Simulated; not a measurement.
# CmAgTe2: the cost of one run

Computed with an electronic-structure code (DFT PBE+U (U_eff = 5 eV on Cm f), plane waves, PAW, no spin–orbit coupling unless a run says so, unless a step's input says otherwise).

14 further runs of the same task are left out: 14 set aside as unsound or not needed.

## Step 1: The starting structure

The structure is trigonal, space group R-3m (No. 166). Conventional cell: a = 4.496 Å, b = 4.496 Å, c = 20.952 Å, α = 90.00°, β = 90.00°, γ = 120.00°. Ag (site symmetry -3m) is surrounded by 6 Te at 3.09 Å. Cm (site symmetry -3m) has 6 Te at 3.17 Å as nearest neighbours. Te (site symmetry 3m) has 3 Ag at 3.09 Å and 3 Cm at 3.17 Å as nearest neighbours.

Structure file:

```cif
data_structure
_symmetry_space_group_name_H-M 'R-3m:H'
_symmetry_Int_Tables_number 166
_cell_length_a 4.4959
_cell_length_b 4.4959
_cell_length_c 20.9515
_cell_angle_alpha 90.000
_cell_angle_beta 90.000
_cell_angle_gamma 120.000
_cell_volume 366.75
loop_
_atom_site_label
_atom_site_type_symbol
_atom_site_symmetry_multiplicity
_atom_site_Wyckoff_symbol
_atom_site_fract_x
_atom_site_fract_y
_atom_site_fract_z
_atom_site_occupancy
Ag1 Ag 3 b 0.66667 0.33333 0.83333 1
Cm1 Cm 3 a 0.00000 0.00000 0.00000 1
Te1 Te 6 c 0.33333 0.66667 0.91327 1
```

Magnetic order typed: ferromagnetic.

## Step 2: From atoms, symmetry kept, no search

Input file input.yaml:

```yaml
crystal:
  lattice:
    - [2.2479304562, 1.2978432556, 6.9838387175]
    - [-2.2479304562, 1.2978432556, 6.9838387175]
    - [0.0, -2.5956865064, 6.9838387184]
  atoms:
    - { symbol: Ag, position: [0.5, 0.5, 0.5] }
    - { symbol: Cm, position: [0.0, 0.0, 0.0], spin: 7.0 }
    - { symbol: Te, position: [0.2466012494, 0.2466012494, 0.2466012494] }
    - { symbol: Te, position: [0.7533987506, 0.7533987506, 0.7533987506] }
basis:
  ecutwfc: 420
  ecutrho_ratio: 4
kpoints:
  mp_grid: { grid: [5, 5, 5] }
hamiltonian:
  xc: pbe
  hubbard: { sites: [{ site: 1, l: f, u_eff: 5.0 }] }
scf:
  occupations: { method: gaussian, width: 0.05 }
  lower_state_search: "off"
  max_iter: 150
output:
  forces: true
  stress: true
  eigenvalues: true
  populations: true
  hubbard: { sites: [{ site: 1, l: f }] }
magnetization:
  spin_polarized: true
```

The run is started by

```console
dft run input.yaml --threads 4 --pin off --max-ram 6144MiB --backend cpu --events-out ev --progress --plain --runs-dir out
```

What time and memory should one allow on 4 threads of Arm Neoverse N1, shared host?

About 11 s, with a peak of 0.71 GiB.
